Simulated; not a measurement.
# MgTlF3: what a guessed cell relaxes into, part 3 of 4

Where does this trial cell of MgTlF3 go when cell and atoms are let free?

DFT PBE+D3(BJ), scalar-relativistic, plane waves, PAW.

**4. Coarse relaxation, continued**

The end of the coarse run is made exact in the group found at a tolerance of 0.06 Å and reduced to its primitive cell.

The input, input.yaml:

```yaml
crystal:
  lattice:
    - [3.4628227915, 0.0, 0.0]
    - [-1.7314113957, 2.9988925062, 0.0]
    - [0.0, 0.0, 7.1210180657]
  atoms:
    - { symbol: Mg, position: [0.0, 0.0, 0.6491219826] }
    - { symbol: Tl, position: [0.6666666667, 0.3333333333, 0.159968006] }
    - { symbol: F, position: [0.0, 0.0, 0.940227541] }
    - { symbol: F, position: [0.3333333333, 0.6666666667, 0.4814873582] }
    - { symbol: F, position: [0.6666666667, 0.3333333333, 0.7012396022] }
basis:
  ecutwfc: 420
kpoints:
  mp_grid: { grid: [6, 6, 4] }
hamiltonian:
  xc: pbe
  dispersion: d3bj
scf:
  occupations: { method: gaussian, width: 0.1 }
  lower_state_search: "off"
output:
  forces: true
  stress: true
  eigenvalues: true
relax:
  adjacent_minimum: "off"
  f_tol: 0.04
  max_steps: 70
  cell: { stress_tol: 0.4 }
```

Command:

```sh
> dft run input.yaml --threads 1 --pin off --max-ram 2560MiB --backend cpu --events-out ev --progress --plain --runs-dir out
```

The program printed:

```text
Warning: RAYON_NUM_THREADS=1 ignored (pool sized by the plan → 1); use --threads N
Engine: dft, aarch64-unknown-linux-gnu
Pseudopotentials: kind: paw
Pseudopotential: Mg, paw, valence charge 10, recommended cutoff 420 eV (normal), Mg.paw
Pseudopotential: Tl, paw, valence charge 13, recommended cutoff 420 eV (normal), Tl.paw
Pseudopotential: F, paw, valence charge 7, recommended cutoff 420 eV (normal), F.paw
Functional definition: PBE
  parameter kappa = 0.804
  parameter beta = 0.06672455060314922
  exchange = pbe_x(kappa = kappa, mu = beta*pi^2/3)
  correlation = pbe_c(beta = beta)
Crystal: 5 atoms, lattice volume = 73.949 Å³
Basis set: ecut = 420 eV, 1433 PW (Γ), exchange–correlation on 48×48×96 points (8 copies of the dense FFT grid, shifted against one another)
Bands: 27, of which v1, the nominal top of the filled ones, is band 22 counted from 1 (21 counted from 0)
Symmetry: 6 space group operations
Space group: P3m1 (ITA 156), of the structure as read, at distance tolerance 4.2e-5 Å
k-points: 24 of 144 (time reversal used)
Non-local potential: Mg, projectors of the file, l = 0: 3, l = 1: 2, l = 2: 1
Non-local potential: Tl, projectors of the file, l = 0: 2, l = 1: 2, l = 2: 2, l = 3: 1
Non-local potential: F, projectors of the file, l = 0: 2, l = 1: 2, l = 2: 1
PAW form: soft (Blöchl's): semilocal exchange-correlation on the pseudo side does not see the compensation charge
PAW one-centre angular grid: Mg, 110 points (default); XC on 64 Gauss nodes
PAW one-centre angular grid: Tl, 590 points (default); XC on 64 Gauss nodes
PAW one-centre angular grid: F, 110 points (default); XC on 64 Gauss nodes
Initial density: superposition of atomic densities (neutral atoms: chi_scale 0, normalization atom), corrected by the library's trained network
Initial wavefunctions: pseudopotential atomic-orbital guess
Functional: x = pbe(κ = 0.804, μ = 0.2195149727645171), c = pbe(β = 0.06672455060314922)
SCF iter   1: F=—  HF=-15798.579589 eV  |F-HF|=—  |Δ(HF+E_count)|=         —  Δρ=2.07e-3  dr2=2.76e-3  ethr=1.77e-3  ⟨swp⟩=6.2  Hψ=3053  notcnv=0
preconditioner: auto → Resta (q_TF=auto, 2.502 Å⁻¹)  ε∞=3.8  [insulator: Δε(μ)=2.541 eV  Ē_g=15.368 eV  σ=0.100 eV  W_gap=1.00  n_scr=22 (ndim 8)  ℏωp=25.9 eV  f_vac=0.065  D(μ)=0.00/eV (n_scr^D=0)  ε∞_Penn≈3.8]
SCF iter   2: F=—  HF=-15798.579318 eV  |F-HF|=—  |Δ(HF+E_count)|=   2.72e-4  Δρ=1.14e-3  dr2=6.07e-4  ethr=6.27e-6  ⟨swp⟩=2.0  Hψ=1317  notcnv=0
SCF iter   3: F=—  HF=-15798.579422 eV  |F-HF|=—  |Δ(HF+E_count)|=   1.05e-4  Δρ=5.08e-4  dr2=1.96e-4  ethr=1.38e-6  ⟨swp⟩=2.0  Hψ=1037  notcnv=0
SCF iter   4: F=—  HF=-15798.579447 eV  |F-HF|=—  |Δ(HF+E_count)|=   2.48e-5  Δρ=1.32e-4  dr2=8.93e-6  ethr=4.46e-7  ⟨swp⟩=2.0  Hψ=864  notcnv=0
SCF iter   5: F=—  HF=-15798.579288 eV  |F-HF|=—  |Δ(HF+E_count)|=   1.59e-4  Δρ=6.15e-5  dr2=1.52e-6  ethr=2.03e-8  ⟨swp⟩=2.0  Hψ=1152  notcnv=0
SCF iter   6: F=—  HF=-15798.579289 eV  |F-HF|=—  |Δ(HF+E_count)|=   9.13e-7  Δρ=1.67e-5  dr2=1.63e-7  ethr=3.45e-9  ⟨swp⟩=2.0  Hψ=1054  notcnv=0
SCF iter   7: F=-15798.579289 eV  HF=-15798.579289 eV  |F-HF|=3.22e-8  |Δ(HF+E_count)|=   1.87e-7  Δρ=5.14e-6  dr2=2.11e-8  ethr=2.27e-10  ⟨swp⟩=7.8  Hψ=2690  notcnv=0
SCF 1 converged in 7 iterations: F = -15798.579289 eV  dr2 = 2.11e-8
relax step   1: F+E_penalty+E_count = -15798.57928874 eV  Δ(F+E_penalty+E_count) = +0.000e0 eV  max|allowed force component| = 8.455e-3 eV/Å  Δτ_max = 0.0000 Å  P = +0.019 GPa  Ω = 73.949 Å³  (7 SCF iters, dr2 threshold 1.00e-7 eV, accepted)
Initial density: handed on by an earlier stage of this run
Initial wavefunctions: pseudopotential atomic-orbital guess (no wavefunctions were taken with the density)
iter 1 solved again at ethr=9.51e-9 eV; its pass at ethr=3.10e-3 eV (dr2=4.18e-6 eV) is discarded
SCF iter   1: F=—  HF=-15798.579450 eV  |F-HF|=—  |Δ(HF+E_count)|=         —  Δρ=1.08e-5  dr2=3.65e-8  ethr=9.51e-9  ⟨swp⟩=3.1  Hψ=4981  notcnv=0
preconditioner: auto → Resta (q_TF=auto, 2.502 Å⁻¹)  ε∞=3.8  [insulator: Δε(μ)=2.526 eV  Ē_g=15.363 eV  σ=0.100 eV  W_gap=1.00  n_scr=22 (ndim 8)  ℏωp=25.9 eV  f_vac=0.066  D(μ)=0.00/eV (n_scr^D=0)  ε∞_Penn≈3.8]
SCF iter   2: F=—  HF=-15798.579289 eV  |F-HF|=—  |Δ(HF+E_count)|=   1.62e-4  Δρ=5.78e-6  dr2=1.48e-8  ethr=8.29e-11  ⟨swp⟩=3.0  Hψ=1669  notcnv=0
SCF iter   3: F=—  HF=-15798.579289 eV  |F-HF|=—  |Δ(HF+E_count)|=   1.17e-8  Δρ=3.36e-6  dr2=6.36e-9  ethr=3.36e-11  ⟨swp⟩=2.5  Hψ=1094  notcnv=0
SCF iter   4: F=-15798.579289 eV  HF=-15798.579289 eV  |F-HF|=2.26e-10  |Δ(HF+E_count)|=   1.47e-8  Δρ=2.10e-6  dr2=2.41e-9  ethr=7.27e-12  ⟨swp⟩=4.7  Hψ=2514  notcnv=0
SCF 2 converged in 4 iterations: F = -15798.579289 eV  dr2 = 2.41e-9
relax step   2: F+E_penalty+E_count = -15798.57928875 eV  Δ(F+E_penalty+E_count) = -6.599e-9 eV  max|allowed force component| = 8.456e-3 eV/Å  Δτ_max = 0.0000 Å  P = +0.019 GPa  Ω = 73.949 Å³  stress off target by 3.47e-2 GPa  SCF on the basis re-selected at this cell (its energy is not comparable with the rows above)  (4 SCF iters)
basis re-selected at this cell: Δ(F+E_penalty+E_count) = -6.599e-9 eV, ΔP = +0.000 GPa vs the last step (what re-selecting the basis moved, of the pressure what is left beyond the Pulay correction that the steps carried, after the strain that the cell walked since its last selection, with what the two solves' SCF thresholds leave and, on support functions, any second-order correction that the steps lacked; it is no measure of the basis error at this ecutwfc). This SCF's stress stands 3.47e-2 GPa from its target on what of the cell is left free (relax.cell.stress_tol is 4.00e-1 GPa) and its largest allowed force component is 8.46e-3 eV/Å (relax.f_tol is 4.00e-2 eV/Å): within both
SCF converged after 4 iterations
Free energy (F): -15798.579289 eV
Harris-Foulkes:  -15798.579289 eV  (|F-HF|=2.26e-10)
Internal energy: -15798.579289 eV  (E = F + TS)
E sigma→0 (E₀):  -15798.579289 eV
Fermi energy:    6.367382 eV
--- Per-component energies (eV) ---
  E_band       = -437.257610
  E_kinetic    = 1031.288019
  E_local      = -4328.921241  (includes V_loc(G=0)·N_el)
  E_nonlocal   = 633.208085
  E_hartree    = 1606.722181
  E_xc         = -501.418802
  E_vxc        = -488.966755  (∫ρ·V_xc dr)
  E_paw        = -11057.025718  (= ΣΔE_a)
  E_vpaw       = -497.315827  (= ΣTr[D̂ρ^β])
  E_aug_tail   = 0.006303  (compensation charges beyond the density's cutoff)
  E_ewald      = -3181.645626
  E_disp       = -0.792490  (pairwise vdW)
  E_smearing   = -0.000000  (= −TS)
  E_closure    = -0.000000  (closes the sum)
  Σ components = -15798.579289   (vs F -15798.579289, Δ=0.00e0)
--- Forces (eV/Å), atoms counted from 1 ---
  atom   1  Mg     0.00000000     0.00000000    -0.00582270
  atom   2  Tl    -0.00000000     0.00000000     0.00188393
  atom   3  F     -0.00000000    -0.00000000    -0.00847657
  atom   4  F      0.00000000     0.00000000     0.00765072
  atom   5  F      0.00000000    -0.00000000     0.00466050
  max |Σ_I F_I| component: 1.04e-4 eV/Å
--- Stress (GPa, compression-positive) ---
        0.011695      -0.000000      -0.000000
       -0.000000       0.011695       0.000000
        0.000000      -0.000000       0.034731
  P = ⅓ Tr σ = 0.0194 GPa (0.194 kbar)
--- Band table (eV; the first three rows and the last of 24) ---
  k-point 0: bands = ["-68.1082", "-34.8885", "-34.8473", "-34.8473", "-16.7857", "-16.0285", "-15.5279", "-4.4022", "-4.3938", "-4.3938", "-3.9899", "-3.9899", "-0.7984", "1.6871", "1.7442", "1.7442", "2.9817", "2.9820", "2.9820", "3.1766", "3.1766", "3.3095", "9.5926", "11.5071", "15.9149", "16.7430", "16.7430"]
  k-point 1: bands = ["-68.1082", "-34.8885", "-34.8473", "-34.8473", "-16.7833", "-16.0349", "-15.5240", "-4.4032", "-4.3938", "-4.3938", "-3.9899", "-3.9899", "-0.7875", "1.7493", "1.7493", "1.7623", "2.4739", "2.9474", "2.9474", "3.2057", "3.2057", "3.8530", "9.0419", "12.2696", "15.2227", "16.7059", "16.7059"]
  k-point 2: bands = ["-68.1082", "-34.8885", "-34.8473", "-34.8473", "-16.7808", "-16.0412", "-15.5201", "-4.4042", "-4.3938", "-4.3938", "-3.9900", "-3.9900", "-0.7765", "1.7546", "1.7546", "1.9621", "2.0685", "2.9193", "2.9193", "3.2288", "3.2288", "4.1832", "8.6198", "13.1938", "14.3138", "16.6704", "16.6704"]
  k-point 23: bands = ["-68.1074", "-34.8864", "-34.8616", "-34.8559", "-16.3767", "-16.0232", "-15.6418", "-4.2206", "-4.2198", "-4.2011", "-4.1064", "-3.9849", "0.5659", "0.7897", "0.8115", "2.0748", "2.2267", "2.5546", "2.9186", "3.1691", "3.2439", "5.1049", "9.0785", "9.4333", "12.9212", "14.6062", "15.2623"]
--- Relaxed structure (1 steps of the walk, 1 accepted, 1 SCFs on fresh bases) ---
  F+E_penalty+E_count = -15798.57928875 eV   max|allowed force component| = 8.456e-3 eV/Å   (the final SCF, on the basis selected at the relaxed cell)
  cell:  # Å, volume = 73.9492 Å³
    - [3.4628227914753213, -2.886742565755504e-11, 0.0]
    - [-1.7314113957126607, 2.998892506235806, 0.0]
    - [0.0, 0.0, 7.1210180657]
  atoms:
    - { symbol: Mg, position: [-2.3684757860264052e-17, -1.4802973661453342e-17, 0.6491219826] }
    - { symbol: Tl, position: [0.6666666666666667, 0.33333333333333337, 0.15996800600000002] }
    - { symbol: F, position: [-2.3684757860264052e-17, -1.4802973661453342e-17, 0.9402275410000002] }
    - { symbol: F, position: [0.33333333333333337, 0.6666666666666669, 0.48148735820000005] }
    - { symbol: F, position: [0.6666666666666667, 0.33333333333333337, 0.7012396022000001] }
```

It took 17 s on 1 thread of Arm Neoverse N1, shared host; peak memory 0.36 GiB.

Step by step:

```
step  energy from step 1 (eV/cell)  largest force component (eV/Å)  pressure (GPa)  volume (Å³)
   1                        0.0000                          0.0085            0.02        73.95
   2                        0.0000                          0.0085            0.02        73.95
```

Step 1 is the start. Step 2 repeats the geometry before it on a plane-wave basis chosen anew for that cell, so its energy need not be comparable with the rows above.

|  | before | after | change |
| --- | --- | --- | --- |
| a (Å) | 3.463 | 3.463 | 0.0 % |
| b (Å) | 3.463 | 3.463 | 0.0 % |
| c (Å) | 7.121 | 7.121 | 0.0 % |
| volume (Å³/atom) | 14.79 | 14.79 | 0.0 % |
| shortest distance (Å) | 2.033 | 2.033 | 0.0 % |
| space group (0.01 Å) | P3m1 | P3m1 | same |

Forces and stress were held to the start's 6 operations: a distortion of lower symmetry was not tested.

(Part 3 of 4 ends here.)
